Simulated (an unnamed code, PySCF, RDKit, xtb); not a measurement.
**GaSiH3BrF: a search for the lowest isomer**

Only the formula GaSiH3BrF is given. Aim: find the structure of lowest free energy at 298.15 K, then its properties.

Plan: many cheap relaxations first (GFN2-xTB), then density-functional screening, relaxation at PBE0-D3(BJ)/def2-SVP, vibrations and a final energy. The numbers are computed, not measured.

8 further runs of the same task are left out: 1 for a known fault of the program, 7 set aside as unsound or not needed.

## (1) Candidates

A program enumerates the bonding patterns with one Lewis structure each (two rings at most, one unusual centre or charged pair), with their diastereomers. O–O, O–halogen and N–halogen bonds and N–N–N chains are not drawn. That gives 8 candidates.

```
label                   SMILES     spin
 c103        F[Si@H]([GaH2])Br  singlet
 c550         F[SiH2][GaH][Br]  singlet
 c678       F[SiH+][GaH2-][Br]  singlet
 c849      [F][Ga]([SiH3])[Br]  singlet
 c863  [F][Ga@H-]([SiH2+])[Br]  singlet
 c943         [F][GaH][SiH2]Br  singlet
 c965       [F][GaH2-][SiH+]Br  singlet
```

Candidates are built by distance geometry, with a force field where one applies, in up to four conformers (letters a to d). 16 starts with atoms placed at random are added, to find patterns that the rules miss.

**Question.** With final energies at CCSD(T)/def2-SVP + MP2/def2-TZVPP - MP2/def2-SVP, which structure will this search put lowest in free energy, and by what margin?

| quantity | value |
| --- | --- |
| lowest structure found | F[SiH2][GaH][Br], singlet, Cs |
| next finalist | [F][Ga]([SiH3])[Br], singlet, 4.2 kcal/mol higher in G |
| share at equilibrium, among the finalists | 99.9 % |
| harmonic wavenumbers, lowest and highest (PBE0-D3(BJ)/def2-SVP) | 34 and 2242 cm⁻¹ |
| rotational constants, same geometry | 0.2077, 0.02703, 0.02412 cm⁻¹ |
| dipole moment (PBE0/def2-TZVPD) | 0.64 D |
| HOMO energy (PBE0/def2-TZVPD) | -7.82 eV |
| LUMO energy (PBE0/def2-TZVPD) | -2.38 eV |
| HOMO–LUMO gap (PBE0/def2-TZVPD) | 5.44 eV |
| lowest excitation (TD-B3LYP/def2-SVPD) | 4.01 eV (f = 0.002) |
| strongest of the states computed, same level | 6.16 eV (f = 0.126) |
| lowest triplet excitation, same level, Tamm-Dancoff | 3.62 eV |
| vertical ionisation energy | 9.73 eV |
| vertical electron affinity | 0.80 eV |
| vertical triplet less singlet | +3.67 eV |

The lowest structure found is `F[SiH2][GaH][Br]`. Among the finalists first place is clear (4.2 kcal/mol); structures outside the list aren't covered. HF/def2-SVP already puts its bonding pattern lowest among the structures in one piece; r2SCAN-D4/def2-SVP, PBE0-D3(BJ)/def2-SVP and MP2/def2-SVP favour the singlet [F][Ga]([SiH3])[Br]. 2 minima inside the window were never screened. A loose complex, c997, lay +0.2 kcal/mol from the best structure in one piece at the screening level; it was neither relaxed nor ranked, and may be the true minimum. Lowest found is not proven lowest: the search is finite, and each finalist counts with one conformer. Patterns outside the rules of the enumeration were met only by chance. The lowest isomer need not be the one that is made and kept in a bottle, which depends on barriers.
